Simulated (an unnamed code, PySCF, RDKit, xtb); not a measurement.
**Solving C3H7Na, step by step**

Only the formula C3H7Na is given. Aim: find the structure of lowest free energy at 298.15 K, then its properties.

The funnel: GFN2-xTB relaxations, single points with a density functional, relaxations at B3LYP/6-31G*, harmonic vibrations, and a last energy at a higher level. All values are calculated.

4 further runs of the same task are left out: 4 set aside as unsound or not needed.

## 1. Candidates

A program enumerates the bonding patterns with one Lewis structure each (two rings at most, one unusual centre or charged pair), with their diastereomers. O–O, O–halogen and N–halogen bonds and N–N–N chains are not drawn. That gives 4 candidates.

| label | SMILES | spin |
| --- | --- | --- |
| c067 | CC[CH2][Na] | singlet |
| c172 | C[CH](C)[Na] | singlet |
| c741 | C[CH+][Na-][CH3] | singlet |
| c742 | [CH2+][Na-][CH2]C | singlet |

Candidates are built by distance geometry, with a force field where one applies, in up to four conformers (letters a to d). 9 starts with atoms placed at random are added, to find patterns that the rules miss.

## 2. First filter: tight binding

All 14 starts are relaxed the same way. One of them, c172a (enumerated, embedded by distance geometry and UFF), in full:

start.xyz reads:

```xyz
11
c172a
C     -0.159429    -0.951879    -0.108186
C      0.529202     0.324742    -0.477780
C      1.451977     0.771784     0.641045
Na    -1.042940     1.878144    -0.917844
H     -0.798180    -0.839812     0.787651
H      0.577289    -1.794127     0.083934
H     -0.832976    -1.291685    -0.947287
H      1.103861     0.132137    -1.430529
H      1.921163     1.752202     0.282670
H      2.229068     0.035148     0.836061
H      0.847137     1.004061     1.543956
```

The run is started by

```bash
$ xtb start.xyz --gfn 2 --opt
```

The program printed (excerpt; [...] marks lines left out):

```text
* xtb version 6.7.1
[...]
          :  # basis functions                  23          :
[...]
          :  # electrons                        20          :
[...]
          :  Hamiltonian                  GFN2-xTB          :
[...]
          :  net charge                          0          :
          :  unpaired electrons                  0          :
[...]
   *** convergence criteria satisfied after 15 iterations ***
[...]
   *** GEOMETRY OPTIMIZATION CONVERGED AFTER 7 ITERATIONS ***
[...]
   *** convergence criteria satisfied after 3 iterations ***
[...]
         ::                     SUMMARY                     ::
         :::::::::::::::::::::::::::::::::::::::::::::::::::::
         :: total energy             -10.148079248960 Eh    ::
         :: gradient norm              0.000262594195 Eh/a0 ::
         :: HOMO-LUMO gap              1.337189156510 eV    ::
         ::.................................................::
         :: SCC energy               -10.291020773986 Eh    ::
         :: -> isotropic ES            0.037095860862 Eh    ::
         :: -> anisotropic ES          0.005440844710 Eh    ::
         :: -> anisotropic XC          0.005752960718 Eh    ::
         :: -> dispersion             -0.004780559494 Eh    ::
         :: repulsion energy           0.142941525026 Eh    ::
         :: add. restraining           0.000000000000 Eh    ::
         :: total charge               0.000000000000 e     ::
         :::::::::::::::::::::::::::::::::::::::::::::::::::::
[...]
        10        2.0000           -0.2739501              -7.4546 (HOMO)
        11                         -0.2248093              -6.1174 (LUMO)
[...]
          | TOTAL ENERGY              -10.148079248960 Eh   |
          | GRADIENT NORM               0.000262594195 Eh/α |
          | HOMO-LUMO GAP               1.337189156510 eV   |
           -------------------------------------------------
[...]
```

## 3. The minima found

12 of the 14 relaxations converged; 3 ended on a minimum already found. 9 distinct structures remain:

| label | start | SMILES after | spin | energy (kcal/mol) | note |
| --- | --- | --- | --- | --- | --- |
| c270 | random | [CH3][CH]1[CH2][NaH]1 ‡ | singlet | 0.0 |  |
| c067a | drawn | CC[CH2][Na] | singlet | 21.8 |  |
| c067b | drawn | CC[CH2][Na] | singlet | 22.9 |  |
| c172a | drawn | C[CH](C)[Na] | singlet | 23.0 |  |
| c781 | random | [CH4].[CH]1[CH][NaH]1 ‡ | singlet | 39.2 | fell apart |
| c128 | random | [CH2][C]1[CH2][NaH]1.[H][H] ‡ | singlet | 51.4 | fell apart |
| c445 | random | [CH2][CH2].[CH3][Na] ‡ | singlet | 55.3 | fell apart |
| c108 | random | [CH3][Na].[CH][CH].[H][H] ‡ | singlet | 104.7 | fell apart |
| c742a | drawn | [CH2][Na][CH2][CH3] ‡ | singlet | 117.8 |  |

‡ marks the bonded skeleton alone, with all bonds drawn single: no Lewis structure was assigned that passes a check against the bond lengths.

## 4. Screening with a density functional

A choice of the minima (the low ones first, few conformers of a pattern, up to a cap) and the lowest that fell apart get a single point at r2SCAN-D4/def2-SVP on the tight-binding geometry, and one at HF/STO-3G for comparison. The lowest singlets are also tried as triplets at the same geometry (label ending in t). The first, c270:

input.yaml reads:

```yaml
crystal:
  periodic: [false, false, false]
  atoms:
    - {symbol: C, position_ang: [1.280053, 0.130089, -1.454226]}
    - {symbol: C, position_ang: [0.147008, 0.354638, -2.092547]}
    - {symbol: C, position_ang: [1.675242, 0.785514, -0.178559]}
    - {symbol: Na, position_ang: [-0.345874, -1.141060, 0.026389]}
    - {symbol: H, position_ang: [-0.079469, -0.111218, -3.036271]}
    - {symbol: H, position_ang: [-1.246816, -2.136002, 0.846815]}
    - {symbol: H, position_ang: [1.923837, 0.045621, 0.585494]}
    - {symbol: H, position_ang: [2.572115, 1.384372, -0.338328]}
    - {symbol: H, position_ang: [2.014716, -0.545056, -1.876228]}
    - {symbol: H, position_ang: [-0.575935, 1.069703, -1.729255]}
    - {symbol: H, position_ang: [0.889891, 1.442120, 0.193336]}
basis:
  gaussian:
    orbitals: def2-SVP
hamiltonian:
  xc: r2scan
  dispersion: d4
scf:
  lower_state_search: "off"
```

The run is started by

```bash
$ dft run input.yaml --threads 1 --pin off --max-ram 2610MiB --events-out events.jsonl --progress --plain --runs-dir runs
```

The program printed (excerpt; [...] marks lines left out):

```text
Warning: RAYON_NUM_THREADS=1 ignored (pool sized by the plan → 1); use --threads N
Functional definition: r2SCAN
  name "r2SCAN"
[...]
1055 factors; their error is unknown
[...]
mean field -7632.26295947 eV, -280.4804904268 hartree, gradient 3.7e-6 eV, S^2 0.000000; 0 other end points of the search recorded, 0 dependent functions left out
reference -7632.26297695 eV, -280.4804910693 hartree; 18, 18 occupied and 74, 74 virtual orbitals, 1055 factors
Total energy: -7632.30783325 eV, -280.4821395079 hartree
Checks for a lower state left out: stability, starts, cluster_reference, orbital_swaps, neighbouring_geometries, increment
```

It took 2.6 s on 1 thread of Arm Neoverse V2, shared host.

Relative energies in kcal/mol, each column from its lowest structure that stays in one piece:

| label | SMILES | spin | GFN2-xTB | HF/STO-3G | r2SCAN-D4/def2-SVP |
| --- | --- | --- | --- | --- | --- |
| c067a | CC[CH2][Na] | singlet | 21.8 | 0.7 | 0.0 |
| c067b | CC[CH2][Na] | singlet | 22.9 | 0.8 | 0.7 |
| c172a | C[CH](C)[Na] | singlet | 23.0 | 0.0 | 3.3 |
| c270 | [CH3][CH]1[CH2][NaH]1 ‡ | singlet | 0.0 | 66.0 | 27.6 |
| c172at | C[CH](C)[Na] | triplet | – | – | 36.7 |
| c067at | CC[CH2][Na] | triplet | – | – | 41.2 |
| c781 | [CH4].[CH]1[CH][NaH]1 ‡ | singlet | 39.2 | 114.1 | 70.1 |

‡ marks the bonded skeleton alone, with all bonds drawn single: no Lewis structure was assigned that passes a check against the bond lengths.

## 5. Refinement at B3LYP/6-31G*

3 candidates are relaxed at B3LYP/6-31G* (chosen among the lowest in one piece). The first, c067a:

input.yaml reads:

```yaml
basis:
  gaussian:
    orbitals: 6-31G_st_-spherical.json
crystal:
  periodic: [false, false, false]
  atoms:
    - {symbol: C, position_ang: [0.218646, 1.419923, -1.084651]}
    - {symbol: C, position_ang: [1.312468, 0.401575, -0.789538]}
    - {symbol: C, position_ang: [0.816374, -1.035163, -0.760102]}
    - {symbol: Na, position_ang: [-1.085797, -1.228838, 0.573622]}
    - {symbol: H, position_ang: [0.633882, 2.422181, -1.176028]}
    - {symbol: H, position_ang: [-0.282010, 1.169850, -2.018923]}
    - {symbol: H, position_ang: [-0.527329, 1.429179, -0.282274]}
    - {symbol: H, position_ang: [1.780515, 0.654053, 0.168220]}
    - {symbol: H, position_ang: [2.083757, 0.524086, -1.567909]}
    - {symbol: H, position_ang: [1.647612, -1.671374, -0.437890]}
    - {symbol: H, position_ang: [0.596440, -1.337196, -1.792971]}
hamiltonian:
  xc: {name: B3LYP}
scf:
  lower_state_search: off
relax:
  f_tol: 0.003
```

The basis set 6-31G* is read from a file made from the Basis Set Exchange's data (not shown).

The run is started by

```bash
$ dft run input.yaml --threads 1 --pin off --max-ram 2610MiB --events-out events.jsonl --progress --plain --runs-dir runs
```

The program printed:

```text
Warning: RAYON_NUM_THREADS=1 ignored (pool sized by the plan → 1); use --threads N
The last accepted step is kept in runs//last_step.txt (removed where the run ends without a failure and the disk answers)
Functional definition: B3LYP
  name "B3LYP"
  parameter a0 = 0.2
  parameter ax = 0.72
  parameter ac = 0.81
  exchange = (1 - a0 - ax)*slater_x + ax*b88_x + a0*exact_x
  correlation = (1 - ac)*vwn_rpa_c + ac*lyp_c
these checks for a lower state are left out or cut short: stability, starts, cluster_reference, orbital_swaps, neighbouring_geometries, increment
891 factors; integrals over basis functions are off by at most 4.0e-4 eV
mean field evaluation 1: about -7629.4367 eV, gradient 6.3e1 eV
mean field evaluation 2: about -7586.9834 eV, gradient 1.2e2 eV
mean field evaluation 4: about -7639.9964 eV, gradient 1.5e1 eV
mean field evaluation 8: about -7640.5768 eV, gradient 2.4e-1 eV
mean field evaluation 16: about -7640.5769 eV, gradient 1.0e-5 eV
mean field -7640.57694804 eV, -280.7860238713 hartree, gradient 1.2e-6 eV, S^2 0.000000; 0 other end points of the search recorded, 0 dependent functions left out
the calculation of the forces begins
reference -7640.57723548 eV, -280.7860344348 hartree; 18, 18 occupied and 56, 56 virtual orbitals, 891 factors
relax step   1: F+E_penalty+E_count = -7640.57694804 eV  Δ(F+E_penalty+E_count) = +0.000e0 eV  max|allowed force component| = 3.583e-1 eV/Å  Δτ_max = 0.0000 Å  (15 SCF iters, accepted)
these checks for a lower state are left out or cut short: stability, starts, cluster_reference, orbital_swaps, neighbouring_geometries, increment
891 factors; integrals over basis functions are off by at most 4.0e-4 eV
mean field -7640.61606059 eV, -280.7874612313 hartree, gradient 1.6e-6 eV, S^2 0.000000; 0 other end points of the search recorded, 0 dependent functions left out
the calculation of the forces begins
reference -7640.61634689 eV, -280.7874717525 hartree; 18, 18 occupied and 56, 56 virtual orbitals, 891 factors
relax step   2: F+E_penalty+E_count = -7640.61606059 eV  Δ(F+E_penalty+E_count) = -3.911e-2 eV  max|allowed force component| = 1.278e-1 eV/Å  Δτ_max = 0.1049 Å  (20 SCF iters, accepted)
these checks for a lower state are left out or cut short: stability, starts, cluster_reference, orbital_swaps, neighbouring_geometries, increment
891 factors; integrals over basis functions are off by at most 4.1e-4 eV
mean field -7640.61836266 eV, -280.7875458305 hartree, gradient 2.0e-6 eV, S^2 0.000000; 0 other end points of the search recorded, 0 dependent functions left out
the calculation of the forces begins
reference -7640.61864874 eV, -280.7875563437 hartree; 18, 18 occupied and 56, 56 virtual orbitals, 891 factors
relax step   3: F+E_penalty+E_count = -7640.61836266 eV  Δ(F+E_penalty+E_count) = -2.302e-3 eV  max|allowed force component| = 6.840e-2 eV/Å  Δτ_max = 0.0293 Å  (15 SCF iters, accepted)
[... 6 lines left out ...]
relax step   4: F+E_penalty+E_count = -7640.61874129 eV  Δ(F+E_penalty+E_count) = -3.786e-4 eV  max|allowed force component| = 2.512e-2 eV/Å  Δτ_max = 0.0203 Å  (14 SCF iters, accepted)
[... 5 lines left out ...]
relax step   5: F+E_penalty+E_count = -7640.61856328 eV  Δ(F+E_penalty+E_count) = +1.780e-4 eV  max|allowed force component| = 8.534e-2 eV/Å  Δτ_max = 0.0265 Å  (20 SCF iters, rejected (line search))
[... 5 lines left out ...]
relax step   6: F+E_penalty+E_count = -7640.61888623 eV  Δ(F+E_penalty+E_count) = -1.449e-4 eV  max|allowed force component| = 6.092e-3 eV/Å  Δτ_max = 0.0132 Å  (13 SCF iters, accepted)
[... 5 lines left out ...]
relax step   7: F+E_penalty+E_count = -7640.61896730 eV  Δ(F+E_penalty+E_count) = -8.107e-5 eV  max|allowed force component| = 1.068e-2 eV/Å  Δτ_max = 0.0215 Å  (13 SCF iters, accepted)
[... 5 lines left out ...]
relax step   8: F+E_penalty+E_count = -7640.61897258 eV  Δ(F+E_penalty+E_count) = -5.279e-6 eV  max|allowed force component| = 4.095e-3 eV/Å  Δτ_max = 0.0031 Å  (12 SCF iters, accepted)
these checks for a lower state are left out or cut short: stability, starts, cluster_reference, orbital_swaps, neighbouring_geometries, increment
891 factors; integrals over basis functions are off by at most 4.1e-4 eV
mean field evaluation 64: about -7640.6190 eV, gradient 3.2e-2 eV
mean field -7640.61897325 eV, -280.7875682694 hartree, gradient 1.7e-6 eV, S^2 0.000000; 0 other end points of the search recorded, 0 dependent functions left out
the calculation of the forces begins
reference -7640.61925877 eV, -280.7875787621 hartree; 18, 18 occupied and 56, 56 virtual orbitals, 891 factors
relax step   9: F+E_penalty+E_count = -7640.61897325 eV  Δ(F+E_penalty+E_count) = -6.695e-7 eV  max|allowed force component| = 8.060e-4 eV/Å  Δτ_max = 0.0012 Å  (11 SCF iters, accepted)
Total energy: -7640.61925877 eV, -280.7875787621 hartree
Atom 0 at     0.234620     1.452878    -1.108373 Å, force    -0.000128     0.000181    -0.000076 eV/Å
Atom 1 at     1.317408     0.413752    -0.790029 Å, force     0.000245     0.000179     0.000472 eV/Å
Atom 2 at     0.819611    -1.029836    -0.758299 Å, force     0.000124    -0.000806    -0.000630 eV/Å
Atom 3 at    -1.036368    -1.389636     0.618411 Å, force    -0.000083    -0.000035    -0.000178 eV/Å
Atom 4 at     0.645707     2.467863    -1.186907 Å, force     0.000150     0.000325    -0.000071 eV/Å
Atom 5 at    -0.263634     1.220587    -2.058908 Å, force    -0.000196    -0.000013    -0.000131 eV/Å
Atom 6 at    -0.541094     1.465466    -0.326723 Å, force    -0.000068    -0.000086     0.000036 eV/Å
Atom 7 at     1.779989     0.674960     0.173387 Å, force     0.000231     0.000225     0.000111 eV/Å
Atom 8 at     2.119953     0.541724    -1.543409 Å, force     0.000066     0.000108    -0.000060 eV/Å
Atom 9 at     1.611313    -1.714048    -0.426277 Å, force    -0.000104     0.000106    -0.000118 eV/Å
Atom 10 at     0.507053    -1.355435    -1.761317 Å, force    -0.000236    -0.000184     0.000646 eV/Å
Dipole moment:    -0.675628    -0.229550     0.510763 e Å
Checks for a lower state left out: stability, starts, cluster_reference, orbital_swaps, neighbouring_geometries, increment
```

Wall time 21 s (1 thread of Arm Neoverse V2, shared host).

Energy change by step (eV): 0.0000, -0.0391, -0.0414, -0.0418, -0.0416, -0.0419, -0.0420, -0.0420, -0.0420.

After the run. Bond lengths: C1–C2 1.534 Å, C2–C3 1.527 Å, C3–Na4 2.339 Å, C1–H5 1.098 Å, C1–H6 1.098 Å, C1–H7 1.101 Å, C2–H8 1.100 Å, C2–H9 1.108 Å, C3–H10 1.098 Å, C3–H11 1.100 Å. Some angles: C1–C2–C3 114.5°, C2–C3–Na4 114.6°, C1–C2–H8 108.5°, C1–C2–H9 107.0°, C3–C2–H8 110.1°, C3–C2–H9 111.1°, C2–C1–H5 112.1°, C2–C1–H6 110.9°, C2–C1–H7 111.0°, C2–C3–H10 111.1°.

## 6. Ranking at B3LYP/6-31G*

| label | spin | r2SCAN-D4/def2-SVP (kcal/mol) | B3LYP/6-31G*, relaxed (kcal/mol) | time |
| --- | --- | --- | --- | --- |
| c067a | singlet | 0.0 | 0.0 | 21 s |
| c067b | singlet | 0.7 | 0.2 | 12 s |
| c172a | singlet | 3.3 | 2.5 | 16 s |

c067a: Bond lengths: C1–C2 1.534 Å, C2–C3 1.527 Å, C3–Na4 2.339 Å, C1–H5 1.098 Å, C1–H6 1.098 Å, C1–H7 1.101 Å, C2–H8 1.100 Å, C2–H9 1.108 Å, C3–H10 1.098 Å, C3–H11 1.100 Å. Some angles: C1–C2–C3 114.5°, C2–C3–Na4 114.6°, C1–C2–H8 108.5°, C1–C2–H9 107.0°, C3–C2–H8 110.1°, C3–C2–H9 111.1°, C2–C1–H5 112.1°, C2–C1–H6 110.9°, C2–C1–H7 111.0°, C2–C3–H10 111.1°.

c067b: Bond lengths: C1–C2 1.542 Å, C2–C3 1.531 Å, C3–Na4 2.333 Å, C1–H5 1.100 Å, C1–H6 1.098 Å, C1–H7 1.098 Å, C2–H8 1.101 Å, C2–H9 1.101 Å, C3–H10 1.100 Å, C3–H11 1.100 Å. Some angles: C1–C2–C3 113.9°, C2–C3–Na4 116.8°, C1–C2–H8 108.1°, C1–C2–H9 108.1°, C3–C2–H8 110.4°, C3–C2–H9 110.4°, C2–C1–H5 112.1°, C2–C1–H6 110.7°, C2–C1–H7 110.7°, C2–C3–H10 110.5°.

c172a: Bond lengths: C1–C2 1.528 Å, C2–C3 1.528 Å, C2–Na4 2.367 Å, C1–H5 1.100 Å, C1–H6 1.110 Å, C1–H7 1.098 Å, C2–H8 1.100 Å, C3–H9 1.098 Å, C3–H10 1.110 Å, C3–H11 1.100 Å. Some angles: C1–C2–C3 111.7°, C1–C2–Na4 112.4°, C3–C2–Na4 112.4°, C1–C2–H8 108.8°, C3–C2–H8 108.8°, Na4–C2–H8 102.1°, C2–C1–H5 112.3°, C2–C1–H6 112.0°, C2–C1–H7 112.4°, C2–C3–H9 112.4°.

## 7. Are they minima? Harmonic frequencies

The lowest few in one piece go on as finalists. Harmonic vibrations at B3LYP/6-31G* test each finalist and give the zero-point energy and the thermal terms. The first, c067a:

input.yaml reads:

```yaml
crystal:
  periodic: [false, false, false]
  atoms:
    - {symbol: C, position_ang: [0.234620, 1.452878, -1.108373]}
    - {symbol: C, position_ang: [1.317408, 0.413752, -0.790029]}
    - {symbol: C, position_ang: [0.819611, -1.029836, -0.758299]}
    - {symbol: Na, position_ang: [-1.036368, -1.389636, 0.618411]}
    - {symbol: H, position_ang: [0.645707, 2.467863, -1.186907]}
    - {symbol: H, position_ang: [-0.263634, 1.220587, -2.058908]}
    - {symbol: H, position_ang: [-0.541094, 1.465466, -0.326723]}
    - {symbol: H, position_ang: [1.779989, 0.674960, 0.173387]}
    - {symbol: H, position_ang: [2.119953, 0.541724, -1.543409]}
    - {symbol: H, position_ang: [1.611313, -1.714048, -0.426277]}
    - {symbol: H, position_ang: [0.507053, -1.355435, -1.761317]}
basis:
  gaussian: {orbitals: 6-31G_st_-spherical.json}
total_charge: 0
hamiltonian: {xc: {name: B3LYP}}
scf: {lower_state_search: "off"}
phonons: {}
```

The basis set 6-31G* is read from a file made from the Basis Set Exchange's data (not shown).

The run is started by

```bash
$ dft run input.yaml --threads 1 --pin off --max-ram 2610MiB --events-out events.jsonl --progress --plain --runs-dir runs
```

The program printed (excerpt; [...] marks lines left out):

```text
Warning: RAYON_NUM_THREADS=1 ignored (pool sized by the plan → 1); use --threads N
[... 2 set-up lines as earlier in the session ...]
[...]
891 factors; integrals over basis functions are off by at most 4.1e-4 eV
[...]
mean field -7640.61896976 eV, -280.7875681410 hartree, gradient 1.2e-6 eV, S^2 0.000000; 0 other end points of the search recorded, 0 dependent functions left out
[...]
Atom 10 at     0.507053    -1.355435    -1.761317 Å, force    -0.000234    -0.000215     0.000614 eV/Å
Dipole moment:    -0.675630    -0.229566     0.510771 e Å
Vibrations: 77.24 138.83 271.46 335.11 385.83 517.29 794.05 874.31 917.56 969.19 1070.49 1106.81 1222.21 1299.50 1367.49 1425.47 1482.57 1509.07 1520.83 1532.96 2917.83 3002.18 3010.61 3021.38 3064.54 3069.17 3091.33 cm⁻¹, zero-point energy 2.479393 eV
Checks for a lower state left out: stability, starts, cluster_reference, orbital_swaps, neighbouring_geometries, increment
```

It took 2.4 min on 1 thread of Arm Neoverse V2, shared host.

## 8. Zero-point energy and free-energy terms

At 298.15 K and 1 atm, ideal gas, rigid rotor and harmonic oscillator:

| label | SMILES | spin | point group | lowest mode (cm⁻¹) | zero-point (kcal/mol) | G − E (kcal/mol) |
| --- | --- | --- | --- | --- | --- | --- |
| c067a | CC[CH2][Na] | singlet | C1 | 77 | 57.2 | 38.4 |
| c067b | CC[CH2][Na] | singlet | Cs | 94 | 57.3 | 38.9 |
| c172a | C[CH](C)[Na] | singlet | Cs | 123 | 57.1 | 38.8 |

Chiral structures get −RT ln 2 for their mirror image.

## 9. The final energy

Single points at CCSD(T)/def2-SVP + MP2/def2-TZVPP - MP2/def2-SVP on the refined geometries decide the order.

c067a, CCSD(T)/def2-SVP:

input.yaml: that of step 7 with these lines changed.

```diff
@@ -15,6 +15,3 @@
 basis:
-  gaussian: {orbitals: 6-31G_st_-spherical.json}
-total_charge: 0
-hamiltonian: {xc: {name: B3LYP}}
-scf: {lower_state_search: "off"}
-phonons: {}
+  gaussian: {orbitals: def2-SVP}
+correlation: {method: ccsd_t, frozen_orbitals: {Na: 1, C: 1, H: 0}}
```

The run is started by

```bash
$ dft run input.yaml --threads 1 --pin off --max-ram 2610MiB --events-out events.jsonl --progress --plain --runs-dir runs
```

The program printed (excerpt; [...] marks lines left out):

```text
Warning: RAYON_NUM_THREADS=1 ignored (pool sized by the plan → 1); use --threads N
Functional definition: HF
  name "HF"
[...]
941 factors; integrals over basis functions are off by at most 1.4e-3 eV
[...]
mean field -7601.06979647 eV, -279.3341628302 hartree, gradient 1.2e-6 eV, S^2 0.000000; 0 other end points of the search recorded, 0 dependent functions left out
4 core orbitals not correlated: weight in the atoms' cores, before any rotation towards them, 1.000 or more for the frozen orbitals, at most 0.000 for the correlated occupied ones
reference -7601.06979647 eV, -279.3341628302 hartree; 14, 14 occupied and 74, 74 virtual orbitals, 941 factors
second order -12.43182018 eV of doubles, -0.00000000 eV of singles
cycle   1  -13.19832673 eV  change   -7.7e-1 eV  update   8.5e-2
[...]
cycle  10  -13.63027059 eV  change    2.4e-5 eV  update   2.8e-5
perturbative correction -0.42794830 eV, -0.0157268099 hartree
Total energy: -7615.12801536 eV, -279.8507928454 hartree
```

It took 9.3 s on 1 thread of Arm Neoverse V2, shared host.

## 10. c067a at MP2/def2-TZVPP

input.yaml: that of step 9 with these lines changed.

```diff
@@ -15,3 +15,3 @@
 basis:
-  gaussian: {orbitals: def2-SVP}
-correlation: {method: ccsd_t, frozen_orbitals: {Na: 1, C: 1, H: 0}}
+  gaussian: {orbitals: def2-TZVPP}
+correlation: {method: mp2, frozen_orbitals: {Na: 1, C: 1, H: 0}}
```

The run is started by

```bash
$ dft run input.yaml --threads 1 --pin off --max-ram 2610MiB --events-out events.jsonl --progress --plain --runs-dir runs
```

The program printed (excerpt; [...] marks lines left out):

```text
Warning: RAYON_NUM_THREADS=1 ignored (pool sized by the plan → 1); use --threads N
[... 2 set-up lines as earlier in the session ...]
[...]
1383 factors; integrals over basis functions are off by at most 1.1e-3 eV
[...]
mean field -7606.14550679 eV, -279.5206917440 hartree, gradient 3.3e-6 eV, S^2 0.000000; 0 other end points of the search recorded, 0 dependent functions left out
4 core orbitals not correlated: weight in the atoms' cores, before any rotation towards them, 1.000 or more for the frozen orbitals, at most 0.000 for the correlated occupied ones
reference -7606.14550679 eV, -279.5206917440 hartree; 14, 14 occupied and 205, 205 virtual orbitals, 1383 factors
second order -19.65948281 eV of doubles, -0.00000000 eV of singles
Total energy: -7625.80498960 eV, -280.2431644115 hartree
```

Run time: 6 s. Hardware: 1 thread of Arm Neoverse V2, shared host.

(Continued in part 2 of 2.)
